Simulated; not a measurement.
# ScHg: the cost of one run

Computed with an electronic-structure code (DFT PBEsol, scalar-relativistic, plane waves, PAW, unless a step's input says otherwise).

## Step 1: The structure to begin with

Symmetry: Pmma, No. 51, orthorhombic system. Conventional cell: a = 5.199 Å, b = 3.363 Å, c = 5.349 Å, α = 90.00°, β = 90.00°, γ = 90.00°. Mg (site symmetry mm2) is surrounded by 8 Sc at 3.15 to 3.17 Å and 4 Mg at 3.33 to 3.36 Å. Around Sc (site symmetry mm2) lie 8 Mg at 3.15 to 3.17 Å and 4 Sc at 3.34 to 3.36 Å.

As a file:

```
Mg Sc
1.0
     5.19868    0.00000    0.00000
     0.00000    3.36280    0.00000
     0.00000    0.00000    5.34891
Mg Sc
2 2
Direct
  0.75000 0.50000 0.80541
  0.25000 0.50000 0.19459
  0.75000 0.00000 0.30405
  0.25000 0.00000 0.69595
```

The structure comes from the Materials Project (structure only).

## Step 2: One element swapped, cell strained: Mg → Hg, first probe

What differs from the listed cell: Hg takes all sites of Mg, and lengths are scaled by 0.983 as a first guess of the size; strain xx, yy, zz, yz, xz, xy = -8.0, -5.8, +2.1, +0.0, +0.0, +0.0 %; atoms moved by 0.15 Å root mean square, at most 0.16 Å.

Input file input.yaml:

```yaml
crystal:
  lattice:
    - [4.7014262246, 0.0, 0.0]
    - [0.0, 3.113679044, 0.0]
    - [0.0, 0.0, 5.3679925959]
  atoms:
    - { symbol: Hg, position: [0.75, 0.5, 0.7754377714] }
    - { symbol: Hg, position: [0.25, 0.5, 0.2245622286] }
    - { symbol: Sc, position: [0.75, 0.0, 0.3300157082] }
    - { symbol: Sc, position: [0.25, 0.0, 0.6699842918] }
basis:
  ecutwfc: 420
kpoints:
  mp_grid: { grid: [4, 6, 4] }
hamiltonian:
  xc: pbesol
scf:
  occupations: { method: gaussian, width: 0.1 }
output:
  forces: true
  stress: true
  eigenvalues: true
```

Q: Estimate wall time and peak memory on 1 thread of an Arm CPU, shared host.

About 3.7 s, with a peak of 0.38 GiB.
